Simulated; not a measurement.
# Cd2TeS: one candidate of a structure search, part 4 of 4

Aim: relax a trial structure of Cd2TeS and see where it ends.

DFT PBE, scalar-relativistic, plane waves, PAW. The steps go on from the part before.

## 5. Relaxation on the finer mesh

The end of the coarse run is made exact in the group found at a tolerance of 0.06 Å and reduced to its primitive cell.

input.yaml

```yaml
crystal:
  lattice:
    - [3.0896817845, 0.0, 0.0]
    - [0.0, 3.0896817845, 0.0]
    - [0.0, 0.0, 11.2518108058]
  atoms:
    - { symbol: Cd, position: [0.0, 0.0, 0.7283632043] }
    - { symbol: Cd, position: [0.0, 0.0, 0.2716367957] }
    - { symbol: Te, position: [0.0, 0.0, 0.0] }
    - { symbol: S, position: [0.0, 0.0, 0.5] }
basis:
  ecutwfc: 420
kpoints:
  mp_grid: { grid: [16, 16, 4] }
hamiltonian:
  xc: pbe
scf:
  occupations: { method: gaussian, width: 0.1 }
output:
  forces: true
  stress: true
  eigenvalues: true
  write_density: true
  write_potential: true
  elf: true
  volumetric_format: npy
relax:
  adjacent_minimum: "off"
  f_tol: 0.01
  max_steps: 80
  cell: { stress_tol: 0.05 }
```

Started as:

```sh
dft run input.yaml --threads 1 --pin off --max-ram 2560MiB --backend cpu --events-out ev --progress --plain --runs-dir out
```

Standard output:

```text
Warning: RAYON_NUM_THREADS=1 ignored (pool sized by the plan → 1); use --threads N
Engine: dft, x86_64-unknown-linux-gnu
Pseudopotentials: kind: paw
Pseudopotential: Cd, paw, valence charge 20, recommended cutoff 420 eV (normal), Cd.paw
Pseudopotential: Te, paw, valence charge 16, recommended cutoff 420 eV (normal), Te.paw
Pseudopotential: S, paw, valence charge 6, recommended cutoff 420 eV (normal), S.paw
Functional definition: PBE
  parameter kappa = 0.804
  parameter beta = 0.06672455060314922
  exchange = pbe_x(kappa = kappa, mu = beta*pi^2/3)
  correlation = pbe_c(beta = beta)
Crystal: 4 atoms, lattice volume = 107.411 Å³
Basis set: ecut = 420 eV, 2093 PW (Γ), exchange–correlation on 48×48×160 points (8 copies of the dense FFT grid, shifted against one another)
Bands: 38, of which v1, the nominal top of the filled ones, is band 31 counted from 1 (30 counted from 0)
Symmetry: 16 space group operations
Space group: P4/mmm (ITA 123), of the structure as read, at distance tolerance 4.8e-5 Å
k-points: 135 of 1024
Non-local potential: Cd, projectors of the file, l = 0: 3, l = 1: 2, l = 2: 2, l = 3: 1
Non-local potential: Te, projectors of the file, l = 0: 2, l = 1: 2, l = 2: 2, l = 3: 2
Non-local potential: S, projectors of the file, l = 0: 2, l = 1: 2, l = 2: 2
PAW form: soft (Blöchl's): semilocal exchange-correlation on the pseudo side does not see the compensation charge
PAW one-centre angular grid: Cd, 590 points (default); XC on 64 Gauss nodes
PAW one-centre angular grid: Te, 590 points (default); XC on 64 Gauss nodes
PAW one-centre angular grid: S, 110 points (default); XC on 64 Gauss nodes
Initial density: superposition of atomic densities (neutral atoms: chi_scale 0, normalization atom), corrected by the library's trained network
Initial wavefunctions: pseudopotential atomic-orbital guess
Functional: x = pbe(κ = 0.804, μ = 0.2195149727645171), c = pbe(β = 0.06672455060314922)
SCF iter   1: F=—  HF=-24390.091034 eV  |F-HF|=—  |Δ(HF+E_count)|=         —  Δρ=2.21e-3  dr2=2.69e-2  ethr=1.77e-3  ⟨swp⟩=7.1  Hψ=20877  notcnv=0  defer=14
preconditioner: auto → LDOS  [metal: Δε(μ)=0.015 eV  Ē_g=10.917 eV  σ=0.100 eV  W_gap=0.08  n_scr=28 (ndim 8)  ℏωp=21.5 eV  f_vac=0.026  D(μ)=1.91/eV (n_scr^D=6)  β→1.0]
SCF iter   2: F=—  HF=-24390.089796 eV  |F-HF|=—  |Δ(HF+E_count)|=   1.24e-3  Δρ=1.32e-3  dr2=1.83e-3  ethr=4.33e-5  ⟨swp⟩=2.3  Hψ=8338  notcnv=0  defer=25
SCF iter   3: F=—  HF=-24390.090024 eV  |F-HF|=—  |Δ(HF+E_count)|=   2.28e-4  Δρ=1.39e-3  dr2=1.57e-3  ethr=2.95e-6  ⟨swp⟩=2.0  Hψ=9043  notcnv=0  defer=25
SCF iter   4: F=—  HF=-24390.089470 eV  |F-HF|=—  |Δ(HF+E_count)|=   5.54e-4  Δρ=1.17e-4  dr2=2.33e-5  ethr=2.53e-6  ⟨swp⟩=2.1  Hψ=8617  notcnv=0  defer=25
SCF iter   5: F=—  HF=-24390.089521 eV  |F-HF|=—  |Δ(HF+E_count)|=   5.07e-5  Δρ=3.20e-5  dr2=1.92e-6  ethr=3.76e-8  ⟨swp⟩=2.0  Hψ=7053  notcnv=0  defer=25
SCF iter   6: F=—  HF=-24390.089521 eV  |F-HF|=—  |Δ(HF+E_count)|=   2.70e-7  Δρ=1.36e-5  dr2=2.67e-7  ethr=3.10e-9  ⟨swp⟩=2.0  Hψ=7040  notcnv=0  defer=25
SCF iter   7: F=-24390.089521 eV  HF=-24390.089521 eV  |F-HF|=1.43e-9  |Δ(HF+E_count)|=   5.92e-9  Δρ=2.42e-6  dr2=8.73e-9  ethr=1.61e-10  ⟨swp⟩=13.6  Hψ=36009  notcnv=0
SCF 1 converged in 7 iterations: F = -24390.089521 eV  dr2 = 8.73e-9
relax step   1: F+E_penalty+E_count = -24390.08952136 eV  Δ(F+E_penalty+E_count) = +0.000e0 eV  max|allowed force component| = 8.475e-2 eV/Å  Δτ_max = 0.0000 Å  P = -0.038 GPa  Ω = 107.411 Å³  (7 SCF iters, dr2 threshold 1.00e-7 eV, accepted)
Crystal: 4 atoms, lattice volume = 105.246 Å³
Basis set: ecut = 420 eV, 2047 PW (Γ), exchange–correlation on 48×48×160 points (8 copies of the dense FFT grid, shifted against one another)
Initial density: handed on by an earlier stage of this run
Initial wavefunctions: those handed on with the density
iter 1 solved again at ethr=1.20e-4 eV; its pass at ethr=3.10e-3 eV (dr2=7.44e-2 eV) is discarded
SCF iter   1: F=—  HF=-24390.132698 eV  |F-HF|=—  |Δ(HF+E_count)|=         —  Δρ=3.59e-3  dr2=7.35e-2  ethr=1.20e-4  ⟨swp⟩=1.2  Hψ=24017  notcnv=0
preconditioner: auto → LDOS  [metal: Δε(μ)=0.014 eV  Ē_g=11.006 eV  σ=0.100 eV  W_gap=0.08  n_scr=28 (ndim 8)  ℏωp=21.7 eV  f_vac=0.017  D(μ)=1.92/eV (n_scr^D=6)  β→1.0]
SCF iter   2: F=—  HF=-24390.123042 eV  |F-HF|=—  |Δ(HF+E_count)|=   9.66e-3  Δρ=8.37e-4  dr2=2.51e-3  ethr=1.19e-4  ⟨swp⟩=1.2  Hψ=5165  notcnv=0
SCF iter   3: F=—  HF=-24390.122887 eV  |F-HF|=—  |Δ(HF+E_count)|=   1.55e-4  Δρ=2.48e-4  dr2=9.04e-5  ethr=4.04e-6  ⟨swp⟩=2.0  Hψ=6736  notcnv=0  defer=2
SCF iter   4: F=—  HF=-24390.122903 eV  |F-HF|=—  |Δ(HF+E_count)|=   1.63e-5  Δρ=6.53e-5  dr2=8.02e-6  ethr=1.46e-7  ⟨swp⟩=2.0  Hψ=7458  notcnv=0  defer=2
SCF iter   5: F=—  HF=-24390.122903 eV  |F-HF|=—  |Δ(HF+E_count)|=   5.30e-8  Δρ=3.34e-5  dr2=1.46e-6  ethr=1.29e-8  ⟨swp⟩=2.1  Hψ=7328  notcnv=0  defer=2
SCF iter   6: F=-24390.122903 eV  HF=-24390.122903 eV  |F-HF|=1.76e-9  |Δ(HF+E_count)|=   6.97e-8  Δρ=6.24e-6  dr2=5.54e-8  ethr=6.45e-10  ⟨swp⟩=12.0  Hψ=36926  notcnv=0
SCF 2 converged in 6 iterations: F = -24390.122903 eV  dr2 = 5.54e-8
relax step   2: F+E_penalty+E_count = -24390.12290336 eV  Δ(F+E_penalty+E_count) = -3.338e-2 eV  max|allowed force component| = 8.371e-2 eV/Å  Δτ_max = 0.0049 Å  P = +0.396 GPa  Ω = 105.246 Å³  energy of the carried Pulay correction = +4.800e-4 eV  (6 SCF iters, dr2 threshold 4.00e-7 eV, accepted)
Crystal: 4 atoms, lattice volume = 106.264 Å³
Basis set: ecut = 420 eV, 2023 PW (Γ), exchange–correlation on 48×48×160 points (8 copies of the dense FFT grid, shifted against one another)
iter 1 solved again at ethr=9.54e-4 eV; its pass at ethr=3.10e-3 eV (dr2=5.92e-1 eV) is discarded
SCF iter   1: F=—  HF=-24390.178394 eV  |F-HF|=—  |Δ(HF+E_count)|=         —  Δρ=8.44e-3  dr2=5.88e-1  ethr=9.54e-4  ⟨swp⟩=1.2  Hψ=24573  notcnv=0
preconditioner: auto → LDOS  [metal: Δε(μ)=0.038 eV  Ē_g=10.917 eV  σ=0.100 eV  W_gap=0.21  n_scr=28 (ndim 8)  ℏωp=21.6 eV  f_vac=0.019  D(μ)=1.96/eV (n_scr^D=6)  β→1.0]
SCF iter   2: F=—  HF=-24390.142524 eV  |F-HF|=—  |Δ(HF+E_count)|=   3.59e-2  Δρ=2.76e-3  dr2=4.67e-2  ethr=9.49e-4  ⟨swp⟩=2.1  Hψ=6257  notcnv=0  defer=6
SCF iter   3: F=—  HF=-24390.138641 eV  |F-HF|=—  |Δ(HF+E_count)|=   3.88e-3  Δρ=5.08e-4  dr2=8.08e-4  ethr=7.54e-5  ⟨swp⟩=1.0  Hψ=6009  notcnv=0  defer=8
SCF iter   4: F=—  HF=-24390.138586 eV  |F-HF|=—  |Δ(HF+E_count)|=   5.42e-5  Δρ=1.54e-4  dr2=4.37e-5  ethr=1.30e-6  ⟨swp⟩=2.0  Hψ=7126  notcnv=0  defer=8
SCF iter   5: F=—  HF=-24390.138580 eV  |F-HF|=—  |Δ(HF+E_count)|=   6.36e-6  Δρ=5.95e-5  dr2=5.56e-6  ethr=7.04e-8  ⟨swp⟩=2.1  Hψ=7077  notcnv=0  defer=8
SCF iter   6: F=—  HF=-24390.138580 eV  |F-HF|=—  |Δ(HF+E_count)|=   4.49e-7  Δρ=2.38e-5  dr2=5.84e-7  ethr=8.98e-9  ⟨swp⟩=2.0  Hψ=7594  notcnv=0  defer=8
SCF iter   7: F=-24390.138580 eV  HF=-24390.138580 eV  |F-HF|=4.05e-8  |Δ(HF+E_count)|=   1.17e-8  Δρ=8.93e-6  dr2=7.88e-8  ethr=6.45e-10  ⟨swp⟩=13.1  Hψ=36940  notcnv=0
SCF 3 converged in 7 iterations: F = -24390.138580 eV  dr2 = 7.88e-8
relax step   3: F+E_penalty+E_count = -24390.13858031 eV  Δ(F+E_penalty+E_count) = -1.568e-2 eV  max|allowed force component| = 1.302e-1 eV/Å  Δτ_max = 0.0315 Å  P = -0.303 GPa  Ω = 106.264 Å³  energy of the carried Pulay correction = +2.531e-4 eV  (7 SCF iters, dr2 threshold 4.00e-7 eV, accepted)
[... 12 lines left out ...]
relax step   4: F+E_penalty+E_count = -24390.13738128 eV  Δ(F+E_penalty+E_count) = +1.199e-3 eV  max|allowed force component| = 1.110e-1 eV/Å  Δτ_max = 0.0780 Å  P = -0.103 GPa  Ω = 106.780 Å³  energy of the carried Pulay correction = +1.389e-4 eV  (7 SCF iters, dr2 threshold 4.00e-7 eV, rejected (line search))
[... 15 lines left out ...]
relax step   5: F+E_penalty+E_count = -24390.14375666 eV  Δ(F+E_penalty+E_count) = -5.176e-3 eV  max|allowed force component| = 1.099e-3 eV/Å  Δτ_max = 0.0362 Å  P = +0.045 GPa  Ω = 105.730 Å³  energy of the carried Pulay correction = +3.718e-4 eV  (9 SCF iters, accepted)
[... 11 lines left out ...]
relax step   6: F+E_penalty+E_count = -24390.14382721 eV  Δ(F+E_penalty+E_count) = -7.055e-5 eV  max|allowed force component| = 2.645e-3 eV/Å  Δτ_max = 0.0002 Å  P = -0.040 GPa  Ω = 105.968 Å³  energy of the carried Pulay correction = +3.190e-4 eV  (6 SCF iters, dr2 threshold 2.15e-8 eV, accepted)
Basis set: ecut = 420 eV, 1987 PW (Γ), exchange–correlation on 40×40×160 points (8 copies of the dense FFT grid, shifted against one another)
Initial wavefunctions: pseudopotential atomic-orbital guess (no wavefunctions were taken with the density)
iter 1 solved again at ethr=4.87e-8 eV; its pass at ethr=3.10e-3 eV (dr2=3.02e-5 eV) is discarded
SCF iter   1: F=—  HF=-24390.143185 eV  |F-HF|=—  |Δ(HF+E_count)|=         —  Δρ=1.58e-4  dr2=1.69e-6  ethr=4.87e-8  ⟨swp⟩=4.0  Hψ=35437  notcnv=0
preconditioner: auto → LDOS  [metal: Δε(μ)=0.009 eV  Ē_g=10.933 eV  σ=0.100 eV  W_gap=0.05  n_scr=28 (ndim 8)  ℏωp=21.6 eV  f_vac=0.019  D(μ)=2.34/eV (n_scr^D=6)  β→1.0]
SCF iter   2: F=—  HF=-24390.143401 eV  |F-HF|=—  |Δ(HF+E_count)|=   2.16e-4  Δρ=1.90e-5  dr2=2.29e-7  ethr=2.72e-9  ⟨swp⟩=2.0  Hψ=9278  notcnv=0
SCF iter   3: F=—  HF=-24390.143401 eV  |F-HF|=—  |Δ(HF+E_count)|=   4.53e-8  Δρ=1.50e-5  dr2=1.68e-7  ethr=3.69e-10  ⟨swp⟩=2.0  Hψ=9249  notcnv=0
SCF iter   4: F=—  HF=-24390.143401 eV  |F-HF|=—  |Δ(HF+E_count)|=   3.64e-8  Δρ=5.26e-6  dr2=2.06e-8  ethr=2.72e-10  ⟨swp⟩=2.0  Hψ=6486  notcnv=0
SCF iter   5: F=—  HF=-24390.143401 eV  |F-HF|=—  |Δ(HF+E_count)|=   7.52e-9  Δρ=1.19e-6  dr2=1.02e-9  ethr=3.33e-11  ⟨swp⟩=2.0  Hψ=6530  notcnv=0
SCF iter   6: F=-24390.143401 eV  HF=-24390.143401 eV  |F-HF|=1.82e-11  |Δ(HF+E_count)|=  4.00e-10  Δρ=1.38e-7  dr2=1.51e-11  ethr=1.00e-12  ⟨swp⟩=5.8  Hψ=27668  notcnv=0
SCF 7 converged in 6 iterations: F = -24390.143401 eV  dr2 = 1.51e-11
relax step   7: F+E_penalty+E_count = -24390.14340111 eV  Δ(F+E_penalty+E_count) = +4.261e-4 eV  max|allowed force component| = 2.585e-3 eV/Å  Δτ_max = 0.0000 Å  P = -0.043 GPa  Ω = 105.968 Å³  stress off target by 4.36e-2 GPa  SCF on the basis re-selected at this cell (its energy is not comparable with the rows above)  (6 SCF iters)
basis re-selected at this cell: Δ(F+E_penalty+E_count) = +4.261e-4 eV, ΔP = -0.003 GPa vs the last step (what re-selecting the basis moved, of the pressure what is left beyond the Pulay correction that the steps carried, after the strain that the cell walked since its last selection, with what the two solves' SCF thresholds leave and, on support functions, any second-order correction that the steps lacked; it is no measure of the basis error at this ecutwfc). The dense FFT grid was sized anew with the basis: this SCF ran on 20×20×80 points, the steps before it on 24×24×80, so part of this shift can come from that change (see relax.cell in the input reference). This SCF's stress stands 4.36e-2 GPa from its target on what of the cell is left free (relax.cell.stress_tol is 5.00e-2 GPa) and its largest allowed force component is 2.58e-3 eV/Å (relax.f_tol is 1.00e-2 eV/Å): within both
SCF converged after 6 iterations
Free energy (F): -24390.143401 eV
Harris-Foulkes:  -24390.143401 eV  (|F-HF|=1.82e-11)
Internal energy: -24390.131686 eV  (E = F + TS)
E sigma→0 (E₀):  -24390.137543 eV
Entropy (-TS):   -0.011716 eV (-2.929 meV/atom)
Fermi energy:    9.319854 eV
--- Per-component energies (eV) ---
  E_band       = -1215.550166
  E_kinetic    = 1292.898942
  E_local      = -9022.533893  (includes V_loc(G=0)·N_el)
  E_nonlocal   = -216.616932
  E_hartree    = 4412.889306
  E_xc         = -572.867678
  E_vxc        = -632.097927  (∫ρ·V_xc dr)
  E_paw        = -13427.372197  (= ΣΔE_a)
  E_vpaw       = -1462.978446  (= ΣTr[D̂ρ^β])
  E_aug_tail   = -0.000174  (compensation charges beyond the density's cutoff)
  E_ewald      = -6856.529061
  E_smearing   = -0.011716  (= −TS)
  E_closure    = -0.000000  (closes the sum)
  Σ components = -24390.143401   (vs F -24390.143401, Δ=0.00e0)
--- Forces (eV/Å), atoms counted from 1 ---
  atom   1  Cd     0.00000000    -0.00000000     0.00258451
  atom   2  Cd    -0.00000000     0.00000000    -0.00258451
  atom   3  Te     0.00000000    -0.00000000     0.00000000
  atom   4  S     -0.00000000     0.00000000     0.00000000
  max |Σ_I F_I| component: 2.17e-19 eV/Å
--- Stress (GPa, compression-positive) ---
       -0.042703      -0.000000       0.000000
       -0.000000      -0.042703      -0.000000
        0.000000      -0.000000      -0.043574
  P = ⅓ Tr σ = -0.0430 GPa (-0.430 kbar)
--- Band table (eV; the first three rows and the last of 135) ---
  k-point 0: bands = ["-93.1857", "-93.1857", "-54.2481", "-54.2481", "-54.2481", "-54.2481", "-54.1905", "-54.1905", "-28.0816", "-27.9533", "-27.8799", "-27.8625", "-27.8625", "-4.3201", "-3.9799", "0.0994", "0.0998", "0.4072", "0.5249", "1.2227", "1.2227", "1.2273", "1.2273", "1.3799", "1.3799", "2.6120", "4.4932", "4.7278", "8.7891", "10.2673", "10.2673", "11.0439", "12.2332", "12.2332", "15.1804", "16.7974", "17.6517", "17.9085"]
  k-point 1: bands = ["-93.1857", "-93.1857", "-54.2481", "-54.2481", "-54.2481", "-54.2481", "-54.1905", "-54.1905", "-28.0816", "-27.9533", "-27.8799", "-27.8625", "-27.8625", "-4.3177", "-3.9833", "0.0994", "0.0998", "0.4194", "0.5172", "1.2230", "1.2230", "1.2270", "1.2270", "1.3799", "1.3799", "2.7348", "3.7593", "5.6482", "8.0589", "10.2674", "10.2674", "11.8459", "12.2327", "12.2327", "14.5592", "16.7974", "17.6979", "17.9083"]
  k-point 2: bands = ["-93.1857", "-93.1857", "-54.2481", "-54.2481", "-54.2481", "-54.2481", "-54.1905", "-54.1905", "-28.0816", "-27.9533", "-27.8799", "-27.8625", "-27.8625", "-4.3152", "-3.9867", "0.0994", "0.0998", "0.4340", "0.5072", "1.2234", "1.2234", "1.2266", "1.2266", "1.3799", "1.3799", "3.0226", "3.2281", "6.6611", "7.0059", "10.2676", "10.2676", "12.2323", "12.2323", "13.0982", "13.3910", "16.7975", "17.7274", "17.9082"]
  k-point 134: bands = ["-93.1819", "-93.1819", "-54.2789", "-54.2789", "-54.2789", "-54.2789", "-54.1854", "-54.1854", "-28.0238", "-27.8944", "-27.8944", "-27.8937", "-27.8113", "-1.6189", "0.3422", "0.3429", "0.5914", "0.7653", "0.7653", "0.7779", "0.7779", "1.4076", "1.4328", "1.7288", "1.7288", "5.1582", "5.1582", "6.2519", "6.2519", "7.7258", "9.0387", "11.9928", "11.9965", "11.9965", "12.1745", "12.1745", "14.0572", "14.2572"]
--- Relaxed structure (6 steps of the walk, 5 accepted, 1 SCFs on fresh bases) ---
  F+E_penalty+E_count = -24390.14340111 eV   max|allowed force component| = 2.585e-3 eV/Å   (the final SCF, on the basis selected at the relaxed cell)
  cell:  # Å, volume = 105.9676 Å³
    - [2.992079524796369, -1.4669620723443413e-33, 3.4424709964347205e-32]
    - [-1.4669620723443413e-33, 2.992079524796369, -4.412621913611778e-33]
    - [1.1761588226945086e-31, -1.606961182169823e-32, 11.836601429717886]
  atoms:
    - { symbol: Cd, position: [4.485083154322379e-33, 2.1975257790013904e-35, 0.7274901459940877] }
    - { symbol: Cd, position: [7.952425768502844e-33, 2.587114836774429e-35, 0.2725098540059123] }
    - { symbol: Te, position: [9.860864291978471e-34, -1.2606858416375959e-34, 1.3490122324997492e-19] }
    - { symbol: S, position: [-1.3423595352023065e-32, 7.822217800600284e-35, 0.49999999999999994] }
```

Run time: 81 s. Hardware: 1 thread of AMD EPYC 9R45 (Zen 5), shared host; peak memory 0.71 GiB.

The steps of the relaxation:

```
step  energy from step 1 (eV/cell)  largest force component (eV/Å)  pressure (GPa)  volume (Å³)
   1                        0.0000                          0.0848           -0.04       107.41
   2                       -0.0334                          0.0837            0.40       105.25
   3                       -0.0491                          0.1302           -0.30       106.26
   4                       -0.0479                          0.1110           -0.10       106.78
   5                       -0.0542                          0.0011            0.05       105.73
   6                       -0.0543                          0.0026           -0.04       105.97
   7                       -0.0539                          0.0026           -0.04       105.97
```

Step 1 is the start. Step 7 repeats the geometry before it on a plane-wave basis chosen anew for that cell, so its energy need not be comparable with the rows above. Step 4 was tried and not accepted.

|  | before | after | change |
| --- | --- | --- | --- |
| a (Å) | 3.090 | 2.992 | -3.2 % |
| b (Å) | 3.090 | 2.992 | -3.2 % |
| c (Å) | 11.252 | 11.837 | +5.2 % |
| volume (Å³/atom) | 26.85 | 26.49 | -1.3 % |
| shortest distance (Å) | 2.569 | 2.693 | +4.8 % |
| space group (0.01 Å) | P4/mmm | P4/mmm | same |

The run keeps the 16 symmetry operations of the start, so it could not have lowered the symmetry.

Density in a lattice plane of the grid's cell (edges 2.99 and 11.84 Å, at 0.000 of the third edge), which holds Cd and Te and S.

Values in e/Å³, 12 rows by 6 columns:
```
 0.64  0.46  0.20  0.12  0.20  0.46
 0.23  0.17  0.08  0.06  0.08  0.17
19.72  7.22  0.51  0.17  0.51  7.22
 3.01  1.20  0.21  0.10  0.21  1.20
 0.59  0.39  0.15  0.08  0.15  0.39
 0.00  0.99  0.48  0.19  0.48  0.99
 0.59  0.39  0.15  0.08  0.15  0.39
 3.01  1.20  0.21  0.10  0.21  1.20
19.72  7.22  0.51  0.17  0.51  7.22
 0.23  0.17  0.08  0.06  0.08  0.17
 0.64  0.46  0.20  0.12  0.20  0.46
17.53  6.70  0.61  0.32  0.61  6.70
```
Columns run along the first of these edges and rows up along the second, over one cell in 6 and 12 even steps from the bottom left corner. Atoms in the plane (fractional): Cd at (0.00, 0.73), Cd at (0.00, 0.27), Te at (0.00, 0.00), S at (1.00, 0.50).

ELF in the same plane.

Ten even steps from '0' (0.02) to '9' (0.86):
```
246464
774147
221012
322222
962226
852225
221112
652025
997279
069396
997279
652025
221112
852225
962226
322222
221012
774147
246464
415651
```
Columns run along the first of these edges and rows up along the second, over one cell in 6 and 20 even steps from the bottom left corner. Atoms in the plane (fractional): Cd at (0.00, 0.73), Cd at (0.00, 0.27), Te at (0.00, 0.00), S at (1.00, 0.50).

Both are smooth fields of the valence electrons: close to the nuclei they are not physical.

Outside the cores ELF peaks at 0.88 in the shell around S, 0.8 Å from S; 0.69 on the Te–Cd line, 1.2 Å from Te; 0.54 on the Te–Te line, 1.2 Å from Te.

## 6. Changing settings: ecutrho_ratio 8, mp_grid.grid [20, 20, 5]

input.yaml

```yaml
crystal:
  lattice:
    - [2.9920795248, 0.0, 0.0]
    - [0.0, 2.9920795248, 0.0]
    - [0.0, 0.0, 11.8366014297]
  atoms:
    - { symbol: Cd, position: [0.0, 0.0, 0.727490146] }
    - { symbol: Cd, position: [0.0, 0.0, 0.272509854] }
    - { symbol: Te, position: [0.0, 0.0, 0.0] }
    - { symbol: S, position: [0.0, 0.0, 0.5] }
basis:
  ecutwfc: 420
  ecutrho_ratio: 8
kpoints:
  mp_grid: { grid: [20, 20, 5] }
hamiltonian:
  xc: pbe
scf:
  occupations: { method: gaussian, width: 0.1 }
output:
  forces: true
  eigenvalues: true
  stress: true
```

Started as:

```sh
dft run input.yaml --threads 1 --pin off --max-ram 2560MiB --backend cpu --events-out ev --progress --plain --runs-dir out
```

Standard output, cut to the lines that bear on the results:

```text
Warning: RAYON_NUM_THREADS=1 ignored (pool sized by the plan → 1); use --threads N
[...]
[... 5 set-up lines as earlier in the session ...]
[...]
Crystal: 4 atoms, lattice volume = 105.968 Å³
[...]
--- Forces (eV/Å), atoms counted from 1 ---
  atom   1  Cd    -0.00000000     0.00000000     0.01516432
  atom   2  Cd    -0.00000000     0.00000000    -0.01516432
  atom   3  Te     0.00000000     0.00000000     0.00000000
  atom   4  S     -0.00000000     0.00000000     0.00000000
[...]
--- Stress (GPa, compression-positive) ---
       -0.416044       0.000000       0.000000
        0.000000      -0.416044       0.000000
        0.000000       0.000000       0.591342
  P = ⅓ Tr σ = -0.0802 GPa (-0.802 kbar)
--- Band table (eV; the first three rows and the last of 198) ---
[...]
```

Wall time 14 s (1 thread of AMD EPYC 9R45 (Zen 5), shared host); peak memory 0.87 GiB.

```csv
run,ending,energy change,pressure (GPa),gap (eV),force (eV/Å),cycles,time
step 5,converged,0,0.0,0.00,0.00,-,81 s
variant,converged,+0.9 meV/atom,-0.1,0.00,0.02,7,14 s
```

Changing the numerical grids and k-point mesh moves the energy by +0.9 meV/atom.

## 7. Summary of results

This closing draws on all 4 parts. Changes of volume or cell count from the first structure of part 1.

```
                              quantity                                                                       value
symmetry at the end (tolerance 0.05 Å)                                                space group P4/mmm (No. 123)
                     conventional cell  a = 2.992 Å, b = 2.992 Å, c = 11.837 Å, α = 90.00°, β = 90.00°, γ = 90.00°
                                volume                                                               26.49 Å³/atom
              energy over the elements                                                               +0.20 eV/atom
                       gap on the mesh                                                                none (metal)
```

The space group P4/mmm (No. 123) is kept, and the volume per atom shrinks by 17.4 % from the first guess. With a positive formation energy it can't be a ground state. No finished test with a distortion of lower symmetry is shown, so the end may be a saddle point. These runs have no spin-orbit coupling; with Te it would split and shift bands. Where forces pass 15 eV/Å atoms stand far too close, the PAW spheres overlap strongly and those numbers are rough.
